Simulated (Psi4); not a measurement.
# AgF (SMILES [F][Ag]): PBE/def2-QZVPPD (density fitting, core potential, sweep point 7)

What is the vertical electron affinity of AgF at PBE/def2-QZVPPD (density fitting, core potential, sweep point 7)? The job is set up through a Python script.

Program for the calculation: Psi4 1.11.

## Step 1: The structure to begin with

The species is AgF (2 atoms), typed as a singlet with charge 0. As SMILES, `[F][Ag]`. Geometry: relaxed at PBE0-D4/def2-TZVP.

Bond lengths: F1–Ag2 1.986 Å.

## Step 2: The energy at PBE/def2-QZVPPD (density fitting, core potential, sweep point 7)

calc.py reads:

```python
import psi4

psi4.set_memory('1600 MB')
psi4.set_num_threads(1)
psi4.core.set_output_file('agf.out', False)

geom = psi4.geometry("""
0 1
F      0.860000    -0.334300     0.425600
Ag    -0.830500     0.274100    -0.421500
symmetry c1
""")

options = {'basis': 'def2-QZVPPD', 'puream': True, 'scf_type': 'df', 'dft_radial_points': 99, 'dft_spherical_points': 590}
psi4.set_options(options)

energy_value = psi4.energy("pbe", molecule=geom)
print('E =', round(energy_value, 9))
for k, v in sorted(psi4.core.scalar_variables().items()):
    print(f'{k:45s} {v:18.10f}')
```

The run is started by

```sh
$ python calc.py
```

agf.out:

```text
=> Loading Basis Set <=

    Name: DEF2-QZVPPD
    Role: ORBITAL
    Keyword: BASIS

    !!!  WARNING: ECP capability is in beta. Please check occupations closely.  !!!

         ---------------------------------------------------------
                                   SCF
                              RKS Reference
                        1 Threads,   1525 MiB Core
         ---------------------------------------------------------

  ==> Geometry <==

    Molecular point group: c1
    Full point group: C_inf_v

    Geometry (in Angstrom), charge = 0, multiplicity = 1:

[... 146 lines left out ...]
   @DF-RKS iter SAD:  -246.36943602062240   -2.46369e+02   0.00000e+00
[... 3 lines left out ...]
   @DF-RKS iter   4:  -246.79304294267556   -8.69014e-03   5.45723e-04 DIIS/ADIIS
[... 3 lines left out ...]
   @DF-RKS iter   8:  -246.79564108921824   -2.62126e-05   3.03048e-05 DIIS
[... 28 lines left out ...]
    Final Occupation by Irrep:
[... 11 lines left out ...]
    Two-Electron Energy =                 224.1191485419400351
[... 3 lines left out ...]
    Total Energy =                       -246.7956496292792963
[... 1 line left out ...]
Computation Completed

Properties will be evaluated at   0.000000,   0.000000,   0.000000 [a0]

Properties computed using the SCF density matrix

 Multipole Moments:

 ------------------------------------------------------------------------------------
     Multipole            Electronic (a.u.)      Nuclear  (a.u.)        Total (a.u.)
 ------------------------------------------------------------------------------------

 L = 1.  Multiply by 2.5417464519 to convert [e a0] to [Debye]
 Dipole X            :         -0.0000027           -0.0000000           -0.0000027
 Dipole Y            :         -0.0000001           -0.0000000           -0.0000001
 Dipole Z            :        -19.9179449           17.9231738           -1.9947711
 Magnitude           :                                                    1.9947711

 ------------------------------------------------------------------------------------

	total time  =          9 seconds =       0.15 minutes
```

Standard output:

```text
E = -246.795649629
CURRENT ENERGY                                   -246.7956496293
CURRENT REFERENCE ENERGY                         -246.7956496293
DD SOLVATION ENERGY                                 0.0000000000
DFT FUNCTIONAL TOTAL ENERGY                      -246.7956496293
DFT TOTAL ENERGY                                 -246.7956496293
DFT VV10 ENERGY                                     0.0000000000
DFT XC ENERGY                                     -24.5023516022
GRID ELECTRONS ALPHA                               14.0000003628
GRID ELECTRONS BETA                                14.0000003628
GRID ELECTRONS TOTAL                               28.0000007256
NUCLEAR REPULSION ENERGY                           45.5559556519
ONE-ELECTRON ENERGY                              -491.9684022209
PCM POLARIZATION ENERGY                             0.0000000000
PE ENERGY                                           0.0000000000
SCF ITERATION ENERGY                             -246.7956496293
SCF ITERATIONS                                     10.0000000000
SCF TOTAL ENERGY                                 -246.7956496293
TWO-ELECTRON ENERGY                               224.1191485419
XC GRID RADIAL POINTS                              99.0000000000
XC GRID SPHERICAL POINTS                          590.0000000000
XC GRID TOTAL POINTS                           113068.0000000000
```

Run time: 11 s. Hardware: 1 thread of Intel Xeon Platinum 8259CL at 2.50GHz (Skylake/Cascade Lake), shared host; peak memory 0.7 GiB.

## Step 3: The doublet anion at the same level

agf.py reads:

```python
import psi4

psi4.set_memory('1600 MB')
psi4.set_num_threads(1)
psi4.set_output_file('agf.out', False)

m = psi4.geometry("""
-1 2
F      0.860000    -0.334300     0.425600
Ag    -0.830500     0.274100    -0.421500
symmetry c1
""")

psi4.set_options({
    'reference': 'uks',
    'puream': True,
    'scf_type': 'df',
    'dft_radial_points': 99,
    'dft_spherical_points': 590,
    'maxiter': 150,
})

energy_value = psi4.energy('pbe/def2-QZVPPD')
print(f'total energy {energy_value:.8f} hartree = {energy_value * 27.211386:.5f} eV')
```

The run is started by

```sh
$ python agf.py
```

agf.out:

```text
Psi4 1.11 release

   => Loading Basis Set <=

    Name: DEF2-QZVPPD
    Role: ORBITAL
    Keyword: BASIS

    !!!  WARNING: ECP capability is in beta. Please check occupations closely.  !!!

         ---------------------------------------------------------
                                   SCF
                              UKS Reference
                        1 Threads,   1525 MiB Core
         ---------------------------------------------------------

  ==> Geometry <==

    Molecular point group: c1
    Full point group: C_inf_v

    Geometry (in Angstrom), charge = -1, multiplicity = 2:

[... 147 lines left out ...]
   @DF-UKS iter   1:  -246.64893680368755   -2.79501e-01   4.59390e-03 ADIIS/DIIS
[... 3 lines left out ...]
   @DF-UKS iter   5:  -246.84528793334090   -1.12656e-02   6.28494e-04 ADIIS/DIIS
[... 3 lines left out ...]
   @DF-UKS iter   9:  -246.84889674627112   -7.08435e-06   4.22142e-06 DIIS
[... 11 lines left out ...]
   @S^2 Expected:                7.500000000E-01
[... 40 lines left out ...]
    Final Occupation by Irrep:
[... 12 lines left out ...]
    Two-Electron Energy =                 230.6186898249683281
[... 3 lines left out ...]
    Total Energy =                       -246.8488969022052402
[... 1 line left out ...]
  UHF NO Occupations:
  HONO-2 :   13  A 1.9996177
  HONO-1 :   14  A 1.9996177
  HONO-0 :   15  A 1.0000000
  LUNO+0 :   16  A 0.0003823
  LUNO+1 :   17  A 0.0003823
  LUNO+2 :   18  A 0.0001993
  LUNO+3 :   19  A 0.0001036

Computation Completed

Properties will be evaluated at   0.000000,   0.000000,   0.000000 [a0]

Properties computed using the SCF density matrix

 Multipole Moments:

 ------------------------------------------------------------------------------------
     Multipole            Electronic (a.u.)      Nuclear  (a.u.)        Total (a.u.)
 ------------------------------------------------------------------------------------

 L = 1.  Multiply by 2.5417464519 to convert [e a0] to [Debye]
 Dipole X            :          0.0001916           -0.0000000            0.0001916
 Dipole Y            :          0.0000072           -0.0000000            0.0000072
 Dipole Z            :        -18.3129562           17.9231738           -0.3897824
 Magnitude           :                                                    0.3897824

 ------------------------------------------------------------------------------------

	total time  =         13 seconds =       0.22 minutes
```

Standard output:

```text
total energy -246.84889690 hartree = -6717.10062 eV
```

Wall time 15 s (1 thread of Intel Xeon Platinum 8259CL at 2.50GHz (Skylake/Cascade Lake), shared host); peak memory 0.7 GiB.

## Step 4: Outcome

At PBE/def2-QZVPPD (density fitting, core potential, sweep point 7):

| quantity | value |
| --- | --- |
| singlet AgF: total energy | -246.79565 Eh |
| singlet AgF: dipole moment | 5.07 D |
| singlet AgF: HOMO energy | -6.67 eV |
| singlet AgF: LUMO energy | -4.20 eV |
| singlet AgF: HOMO–LUMO gap | 2.47 eV |
| doublet anion: total energy | -246.84890 Eh |
| doublet anion: HOMO energy (highest over α and β) | 1.15 eV |
| doublet anion: LUMO energy (lowest over α and β) | 1.97 eV |
| doublet anion: ⟨S²⟩ | 0.752 |
| vertical electron affinity (to the doublet anion) | 1.449 eV |

**Reading.** At fixed nuclei the extra electron is bound by 1.45 eV (33 kcal/mol). The HOMO of this anion lies above zero, so its frontier levels hang on the basis. 
